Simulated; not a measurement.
**HfO2 (1T sheet): nanoribbons**

This session works out how edge energy and gap follow a ribbon's edge and width, starting from HfO2 (1T sheet); the parent structure is relaxed first.

Computed with an electronic-structure code (DFT PBEsol, scalar-relativistic, plane waves, PAW, unless a step's input says otherwise).

**1. The system as given**

It takes space group P-3m1 (No. 164, trigonal). The conventional cell has a = 3.160 Å, b = 3.160 Å, c = 18.000 Å, α = 90.00°, β = 90.00°, γ = 120.00°. Hf (site symmetry -3m) has 6 O at 2.24 Å in its first shell of neighbours. O (site symmetry 3m) is surrounded by 3 Hf at 2.24 Å.

Structure file:

```cif
data_structure
_symmetry_space_group_name_H-M 'P-3m1'
_symmetry_Int_Tables_number 164
_cell_length_a 3.1602
_cell_length_b 3.1602
_cell_length_c 18.0000
_cell_angle_alpha 90.000
_cell_angle_beta 90.000
_cell_angle_gamma 120.000
_cell_volume 155.68
loop_
_atom_site_label
_atom_site_type_symbol
_atom_site_symmetry_multiplicity
_atom_site_Wyckoff_symbol
_atom_site_fract_x
_atom_site_fract_y
_atom_site_fract_z
_atom_site_occupancy
Hf1 Hf 1 b 0.00000 0.00000 0.50000 1
O1 O 2 d 0.33333 0.66667 0.57232 1
```

**2. A first look at the start**

Input file input.yaml:

```yaml
crystal:
  lattice:
    - [3.160233, 0.0, 0.0]
    - [-1.580117, 2.736842, 0.0]
    - [0.0, 0.0, 18.0]
  atoms:
    - { symbol: Hf, position: [0.33333333, 0.66666667, 0.5] }
    - { symbol: O, position: [0.66666667, 0.33333333, 0.57231621] }
    - { symbol: O, position: [0.0, 0.0, 0.42768379] }
  periodic: [true, true, false]
basis:
  ecutwfc: 420
kpoints:
  mp_grid: { grid: [6, 6, 1] }
hamiltonian:
  xc: pbesol
scf:
  occupations: { method: gaussian, width: 0.1 }
output:
  forces: true
  stress: true
  eigenvalues: true
```

Run with:

```
> dft run input.yaml --threads 4 --pin off --max-ram 11264MiB --backend cpu --events-out ev --progress --plain --runs-dir out
```

What it wrote (excerpt; [...] marks lines left out):

```text
Warning: crystal.periodic: the lattice vector that does not repeat stood 0.000° off the slab's normal, 18.000 Å along it as the deck builds it. The run solves the slab on a vector along the normal, 29.007 Å long, with every atom where it was (on the deck's vector they left 15.40 Å outside [...]
Warning: RAYON_NUM_THREADS=4 ignored (pool sized by the plan → 4); use --threads N
[...]
Pseudopotentials: kind: paw
Pseudopotential: Hf, paw, valence charge 26, recommended cutoff 420 eV (normal), Hf.paw
Pseudopotential: O, paw, valence charge 6, recommended cutoff 420 eV (normal), O.paw
Functional definition: PBEsol
[...]
Crystal: 3 atoms, lattice volume = 250.881 Å³
Basis set: ecut = 420 eV, 4825 PW (Γ), exchange–correlation on 48×48×400 points (8 copies of the dense FFT grid, shifted against one another)
[...]
k-points: 7 of 36
[...]
SCF iter   1: F=—  HF=-16722.910929 eV  |F-HF|=—  |Δ(HF+E_count)|=         —  Δρ=9.31e-3  dr2=2.62e-1  ethr=1.77e-3  ⟨swp⟩=11.3  Hψ=1125  notcnv=0
[...]
SCF iter   7: F=-16722.863686 eV  HF=-16722.863686 eV  |F-HF|=8.48e-9  |Δ(HF+E_count)|=   2.07e-7  Δρ=7.12e-6  dr2=5.53e-8  ethr=2.63e-10  ⟨swp⟩=11.3  Hψ=1289  notcnv=0
[...]
SCF converged after 7 iterations
Free energy (F): -16722.863686 eV
[...]
E sigma→0 (E₀):  -16722.863686 eV
Fermi energy:    -7.529070 eV
[...]
--- Forces (eV/Å), atoms counted from 1 ---
  atom   1  Hf     0.00000000     0.00000000     0.00000000
  atom   2  O     -0.00000000    -0.00000000    -4.63497935
  atom   3  O      0.00000000     0.00000000     4.63497935
[...]
--- 2D stress c σ (N/m, compression-positive) ---
       -5.363040       0.000000       0.000000
        0.000000      -5.363040       0.000000
        0.000000       0.000000       0.000000
  P = ½ c Tr σ = -5.3630 N/m
--- Band table (eV; the first three rows and the last of 7) ---
[... band rows left out ...]
[...]
```

Wall time 0.91 s (4 threads of Arm Neoverse V2, shared host); peak memory 0.51 GiB.

Read-out: largest force 4.63 eV/Å, gap on this mesh 2.80 eV. With stress or forces this large, a rough relaxation on a coarse mesh goes ahead of the careful one.

[end of part 1 of 4]
